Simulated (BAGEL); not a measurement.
# triplet C2H2F2Si at 4 levels

Wanted: a comparison of 4 runs (UHF/STO-3G, UHF/3-21G, ROHF/6-31G*, UHF/6-31G*) of triplet C2H2F2Si. 

The calculation is run with BAGEL 1.2.2.

20 further runs of the same task are left out: 20 set aside as unsound or not needed.

**1. The structure to begin with**

The species is C2H2F2Si (7 atoms), meant as a triplet with charge 0. SMILES of the parent species: `C#C[SiH](F)F`. Geometry: relaxed at PBE0-D4/def2-TZVP. That shape belongs to the parent species and isn't relaxed for this state.

Bond lengths: C1–C2 1.205 Å, C2–Si3 1.807 Å, Si3–F4 1.582 Å, Si3–F5 1.582 Å, C1–H6 1.067 Å, Si3–H7 1.469 Å. Angles: C1–C2–Si3 177.5°, C2–Si3–F4 109.1°, C2–Si3–F5 109.1°, F4–Si3–F5 107.6°, C2–C1–H6 179.6°, C2–Si3–H7 112.9°, F4–Si3–H7 109.0°, F5–Si3–H7 109.0°.

**2. A single-point energy at UHF/STO-3G (density fitting with qzvpp-jkfit) (run 1)**

Contents of input.json:

```json
{ "bagel" : [

{
  "title" : "molecule",
  "basis" : "sto-3g",
  "df_basis" : "qzvpp-jkfit",
  "angstrom" : true,
  "geometry" : [
    { "atom" : "C", "xyz" : [       0.018800,       0.918500,       1.732500 ] },
    { "atom" : "C", "xyz" : [      -0.002200,       0.352300,       0.669000 ] },
    { "atom" : "Si", "xyz" : [       0.043800,      -0.502700,      -0.922800 ] },
    { "atom" : "F", "xyz" : [      -0.825500,      -1.820800,      -0.828400 ] },
    { "atom" : "F", "xyz" : [      -0.609800,       0.422400,      -2.027000 ] },
    { "atom" : "H", "xyz" : [       0.030200,       1.420300,       2.673700 ] },
    { "atom" : "H", "xyz" : [       1.406000,      -0.858000,      -1.342700 ] }
  ]
},

{
  "title" : "uhf",
  "nopen" : 2
},

{
  "title" : "print",
  "file" : "orbitals.molden",
  "orbitals" : true
}

]}
```

On the command line:

```console
BAGEL_NUM_THREADS=1 BAGEL input.json > input.out
```

The program printed:

```text
* using 1 threads per process

  ===============================================================
  ===============================================================

  *** Geometry ***

[... 23 lines left out ...]
      * DIIS with orbital gradients will be used.

  === UHF iteration (sto-3g) ===
      0       -557.26447866          0.02887029           0.04
      1       -557.36624069          0.00580856           0.04
      2       -557.37274373          0.00190693           0.04
[... 34 lines of this table left out ...]
     37       -557.37433044          0.00000001           0.04
    * SCF iteration converged.

    * S^2 (UHF) is 2.0175

    * Permanent dipole moment:
           (   -0.420848,    -0.163936,    -0.382863) a.u.

    * METHOD: UHF                                  1.63

    * METHOD: PRINT                                0.00

  ===============================================================
```

Wall time 1.9 s (1 thread of Arm Neoverse V1, shared host).

**3. A single-point energy at UHF/3-21G (density fitting with qzvpp-jkfit) (run 2)**

Contents of hf.json:

```json
{ "bagel" : [

{
  "title" : "molecule",
  "basis" : "3-21g",
  "df_basis" : "qzvpp-jkfit",
  "angstrom" : true,
  "geometry" : [
    { "atom" : "C", "xyz" : [    0.018800,    0.918500,    1.732500 ] },
    { "atom" : "C", "xyz" : [   -0.002200,    0.352300,    0.669000 ] },
    { "atom" : "Si", "xyz" : [    0.043800,   -0.502700,   -0.922800 ] },
    { "atom" : "F", "xyz" : [   -0.825500,   -1.820800,   -0.828400 ] },
    { "atom" : "F", "xyz" : [   -0.609800,    0.422400,   -2.027000 ] },
    { "atom" : "H", "xyz" : [    0.030200,    1.420300,    2.673700 ] },
    { "atom" : "H", "xyz" : [    1.406000,   -0.858000,   -1.342700 ] }
  ]
},
{ "title" : "uhf", "nopen" : 2 },
{ "title" : "print", "file" : "orbitals.molden", "orbitals" : true }

]}
```

On the command line:

```console
BAGEL_NUM_THREADS=1 BAGEL hf.json > hf.out
```

The program printed:

```text
* using 1 threads per process

  ===============================================================
  ===============================================================

  *** Geometry ***

[... 23 lines left out ...]
      * DIIS with orbital gradients will be used.

  === UHF iteration (3-21g) ===
      0       -561.35879731          0.05173458           0.08
      1       -561.50920859          0.02834287           0.07
      2       -561.54339432          0.01540628           0.08
[... 28 lines of this table left out ...]
     31       -561.55797651          0.00000001           0.07
    * SCF iteration converged.

    * S^2 (UHF) is 2.0150

    * Permanent dipole moment:
           (   -0.690136,    -0.504256,    -1.068323) a.u.

    * METHOD: UHF                                  2.46

    * METHOD: PRINT                                0.01

  ===============================================================
```

Wall time 2.8 s (1 thread of Arm Neoverse V1, shared host).

Run 3 isn't shown in full; the table further down has it.

**4. A single-point energy at UHF/6-31G(d) (density fitting with qzvpp-jkfit, spherical functions) (run 4)**

Contents of input.json:

```json
{ "bagel": [

{
  "title": "molecule",
  "basis": "6-31gs.json",
  "df_basis": "qzvpp-jkfit",
  "angstrom": true,
  "geometry": [
    { "atom": "C", "xyz": [       0.018800,       0.918500,       1.732500 ] },
    { "atom": "C", "xyz": [      -0.002200,       0.352300,       0.669000 ] },
    { "atom": "Si", "xyz": [       0.043800,      -0.502700,      -0.922800 ] },
    { "atom": "F", "xyz": [      -0.825500,      -1.820800,      -0.828400 ] },
    { "atom": "F", "xyz": [      -0.609800,       0.422400,      -2.027000 ] },
    { "atom": "H", "xyz": [       0.030200,       1.420300,       2.673700 ] },
    { "atom": "H", "xyz": [       1.406000,      -0.858000,      -1.342700 ] }
  ]
},

{
  "title": "uhf",
  "nopen": 2
},

{
  "title": "print",
  "file": "orbitals.molden",
  "orbitals": true
}

]}
```

The basis set 6-31G* is read from a file made from the Basis Set Exchange's data (not shown).

On the command line:

```console
BAGEL_NUM_THREADS=1 BAGEL input.json > input.out
```

The program printed:

```text
* using 1 threads per process

  ===============================================================
  ===============================================================

  *** Geometry ***

[... 23 lines left out ...]
      * DIIS with orbital gradients will be used.

  === UHF iteration (6-31gs.json) ===
      0       -564.31004827          0.04428663           0.12
      1       -564.49480448          0.02626475           0.12
      2       -564.55014440          0.01548160           0.12
[... 35 lines of this table left out ...]
     38       -564.58028597          0.00000001           0.11
    * SCF iteration converged.

    * S^2 (UHF) is 2.0167

    * Permanent dipole moment:
           (   -0.527949,    -0.493729,    -1.019473) a.u.

    * METHOD: UHF                                  4.57

    * METHOD: PRINT                                0.02

  ===============================================================
```

Wall time 5.1 s (1 thread of Arm Neoverse V1, shared host); peak memory 0.11 GiB.

**5. All runs side by side**

```tsv
run	level	energy (Eh)	dipole moment (D)	⟨S²⟩	wall time
1	UHF/STO-3G (density fitting with qzvpp-jkfit)	-557.374330	1.50	2.018	1.9 s
2	UHF/3-21G (density fitting with qzvpp-jkfit)	-561.557977	3.48	2.015	2.8 s
3	ROHF/6-31G* (density fitting with qzvpp-jkfit, spherical functions)	-564.573998	3.17	2.000	4.5 s
4	UHF/6-31G* (density fitting with qzvpp-jkfit, spherical functions)	-564.580286	3.18	2.017	5.1 s
```

**6. Results**

| quantity | value |
| --- | --- |
| run 4: total energy | -564.58029 Eh |
| run 4: dipole moment | 3.18 D |
| run 4: ⟨S²⟩ | 2.017 |

**Reading.** The dipole moment (its size) runs from 1.50 D (UHF/STO-3G) to 3.48 D (UHF/3-21G). In run 1 the basis is minimal, so the values are rough. All runs together took 14 s, the longest 5.1 s.
